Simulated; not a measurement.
# LuBi: the cost of one run

Computed with an electronic-structure code (reference: DFT, HSE06, plane waves, PAW, unless a step's input says otherwise).

2 further runs of the same task are left out: 1 for a known fault of the program, 1 that didn't finish.

## 1. Starting point

The structure is cubic, space group Fm-3m (No. 225). Conventional cell: a = 6.204 Å, b = 6.204 Å, c = 6.204 Å, α = 90.00°, β = 90.00°, γ = 90.00°. Around Lu (site symmetry m-3m) lie 6 Bi at 3.10 Å. Bi (site symmetry m-3m) has 6 Lu at 3.10 Å as nearest neighbours.

As a file:

```cif
data_structure
_symmetry_space_group_name_H-M 'Fm-3m'
_symmetry_Int_Tables_number 225
_cell_length_a 6.2038
_cell_length_b 6.2038
_cell_length_c 6.2038
_cell_angle_alpha 90.000
_cell_angle_beta 90.000
_cell_angle_gamma 90.000
_cell_volume 238.76
loop_
_atom_site_label
_atom_site_type_symbol
_atom_site_symmetry_multiplicity
_atom_site_Wyckoff_symbol
_atom_site_fract_x
_atom_site_fract_y
_atom_site_fract_z
_atom_site_occupancy
Lu1 Lu 4 a 0.00000 0.00000 0.00000 1
Bi1 Bi 4 b 0.50000 0.00000 0.00000 1
```

## 2. The reference run

Contents of input.yaml:

```yaml
crystal:
  lattice:
    - [0.0, 3.1018917085, 3.1018917085]
    - [3.1018917085, 0.0, 3.1018917085]
    - [3.1018917085, 3.1018917085, 0.0]
  atoms:
    - { symbol: Lu, position: [0.0, 0.0, 0.0] }
    - { symbol: Bi, position: [0.5, 0.5, 0.5] }
kpoints:
  mp_grid: { grid: [4, 4, 4] }
hamiltonian:
  xc: hse06
scf:
  occupations: { method: fermi_dirac, width: 0.02 }
  n_extra_bands: 4
output:
  forces: true
  stress: true
  eigenvalues: true
  write_density: true
  write_potential: true
  elf: true
  volumetric_format: npy
```

Run with:

```bash
$ dft run input.yaml --threads 4 --pin off --max-ram 3686MiB --backend cpu --events-out ev --progress --plain --runs-dir out
```

**Question.** How long does this run take on 4 threads of Arm Neoverse N1, shared host, and how much memory does it need?

About 18 s, with a peak of 0.96 GiB.
